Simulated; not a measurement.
# LaHg: the cost of one run

Method: DFT PBE, scalar-relativistic, plane waves, PAW.

### 1 The starting structure

Symmetry: Pmma, No. 51, orthorhombic system. Conventional cell: a = 5.536 Å, b = 3.915 Å, c = 23.305 Å, α = 90.00°, β = 90.00°, γ = 90.00°. Around La (site symmetry mm2) lie 6 Hg at 3.24 to 3.39 Å. Hg (site symmetry mm2) is surrounded by 6 La at 3.37 to 3.39 Å and 2 Hg at 3.68 Å. La (site symmetry mm2) has 8 Hg at 3.37 to 3.41 Å and 2 La at 3.71 Å as nearest neighbours. Hg (site symmetry mm2) is surrounded by 8 La at 3.24 to 3.41 Å and 2 Hg at 3.68 Å.

Structure file:

```
La Hg
1.0
     3.91479    0.00000    0.00000
     0.00000    5.53635    0.00000
     0.00000    0.00000   23.30453
La Hg
4 4
Direct
  0.00000 0.50000 0.32232
  0.00000 0.00000 0.44694
  0.00000 0.50000 0.55306
  0.00000 0.00000 0.67768
  0.50000 0.00000 0.32931
  0.50000 0.50000 0.43312
  0.50000 0.00000 0.56688
  0.50000 0.50000 0.67069
```

Miller indices refer to the conventional cell of the relaxed bulk, Pm-3m (No. 221): a = 3.915 Å, b = 3.915 Å, c = 3.915 Å, α = 90.00°, β = 90.00°, γ = 90.00°.

As cut, it was a (110) slab of 4 planes, 8.3 Å thick as cut, with 15 Å of vacuum; its outer planes are LaHg (top) and LaHg (bottom); it was relaxed in an earlier run.

### 2 Scalar-relativistic bands

The cell repeats along c, and a dipole correction in the vacuum removes the field between the copies.

Input file input.yaml:

```yaml
crystal:
  lattice:
    - [3.9147911336, 0.0, 0.0]
    - [0.0, 5.536350715, 0.0]
    - [0.0, 0.0, 23.3045260726]
  atoms:
    - { symbol: La, position: [0.0, 0.5, 0.3223199052] }
    - { symbol: Hg, position: [0.5, 0.0, 0.329306001] }
    - { symbol: La, position: [0.0, 0.0, 0.4469428535] }
    - { symbol: Hg, position: [0.5, 0.5, 0.4331181119] }
    - { symbol: La, position: [0.0, 0.5, 0.5530571493] }
    - { symbol: Hg, position: [0.5, 0.0, 0.5668818882] }
    - { symbol: La, position: [0.0, 0.0, 0.6776800886] }
    - { symbol: Hg, position: [0.5, 0.5, 0.6706940022] }
basis:
  ecutwfc: 420
kpoints:
  mp_grid: { grid: [9, 6, 1] }
  band_path:
    path: [[0.5, 0, 0], [0, 0, 0], [0, 0.5, 0], [0.5, 0.5, 0], [0, 0, 0]]
    npoints: 12
hamiltonian:
  xc: pbe
scf:
  occupations: { method: gaussian, width: 0.1 }
  n_extra_bands: 42
output:
  forces: true
  stress: true
  eigenvalues: true
  hubbard: { sites: [{ species: La, l: f }] }
  populations: true
  fatbands: true
  write_density: true
  write_potential: true
  elf: true
  volumetric_format: npy
efield:
  axis: 3
  dipole_correction: true
  ramp_width: 0.04
```

On the command line:

```sh
> dft run input.yaml --threads 2 --pin off --max-ram 4096MiB --backend cpu --events-out ev --progress --plain --runs-dir out
```

What time and memory should one allow on 2 threads of Intel Xeon Platinum 8375C at 2.90GHz (Ice Lake), shared host?

About 3 min, with a peak of 2.1 GiB.
